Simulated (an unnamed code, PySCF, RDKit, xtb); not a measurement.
# CHB3: a search for the lowest isomer

Only the formula CHB3 is given. Aim: find the structure of lowest free energy at 298.15 K, then its properties.

Plan: many cheap relaxations first (GFN2-xTB), then density-functional screening, relaxation at B3LYP/6-31G*, vibrations and a final energy. The numbers are computed, not measured.

7 further runs of the same task are left out: 7 set aside as unsound or not needed.

## 1. Drawing up candidates

All bonding patterns within simple valence rules are listed by program: one Lewis structure each, at most two rings and one unusual centre or charged pair. O–O, O–halogen and N–halogen bonds and N–N–N chains are not drawn. That gives 17 candidates.

c014 [B]C1=BB1; c053 [B+]=[B-]=C=B; c130 B1=BC=B1; c156 [B]C1B=B1; c268 [B]C1B=B1 (triplet); c348 B1=[B-]2[B+][C@H]12; c388 [B+]1B2C=[B-]12; c599 [B]C1=BB1 (triplet); c626 [CH+]=[b-]1bb1; c672 B1B2[C+]=[B-]12; c685 B1=C2[B+][B@H-]12; c688 B#CB=B; c852 B1=C2BB12; c873 B#C[BH-]=[B+]; c909 [B+]=[B-]1B=C1; c951 B=B[B-]#[C+]; c952 B=C1B=B1.

Candidates are built by distance geometry, with a force field where one applies, in up to four conformers (letters a to d). 6 starts with atoms placed at random are added, to find patterns that the rules miss.

**Question.** With final energies at CCSD(T)/def2-TZVPP, which structure will this search put lowest in free energy, and by what margin?

| quantity | value |
| --- | --- |
| lowest structure found | B1=C2BB12, singlet, Cs |
| next finalist | B1=C2BB12, triplet, 18.8 kcal/mol higher in G |
| share at equilibrium, among the finalists | 100.0 % |
| harmonic wavenumbers, lowest and highest (B3LYP/6-31G*) | 317 and 2792 cm⁻¹ |
| rotational constants, same geometry | 1.175, 0.4054, 0.3014 cm⁻¹ |
| dipole moment (PBE0/def2-TZVPD) | 0.12 D |
| HOMO energy (PBE0/def2-TZVPD) | -7.51 eV |
| LUMO energy (PBE0/def2-TZVPD) | -3.78 eV |
| HOMO–LUMO gap (PBE0/def2-TZVPD) | 3.72 eV |
| lowest excitation (TD-PBE0/def2-SVPD) | 2.61 eV (f = 0.012) |
| strongest of the states computed, same level | 3.48 eV (f = 0.076) |
| lowest triplet excitation, same level, Tamm-Dancoff | 0.85 eV |
| vertical ionisation energy | 9.61 eV |
| vertical electron affinity | 1.87 eV |
| vertical triplet less singlet | +0.78 eV |

`B1=C2BB12` comes out lowest. Among the finalists first place is clear (18.8 kcal/mol); structures outside the list aren't covered. r2SCAN-D4/def2-SVP, B3LYP/6-31G* and MP2/def2-TZVPP already put its bonding pattern lowest among the structures in one piece; HF/def2-TZVPP favours the triplet B1=C2BB12. A large T1 diagnostic among the finalists warns that one reference determinant may not suffice. It concerns: the winner. The stability test flags a direction of broken symmetry, so one determinant of this kind may describe the structure poorly. Lowest found is not proven lowest: the search is finite, and each finalist counts with one conformer. The lowest isomer need not be the one that is made and kept in a bottle, which depends on barriers.
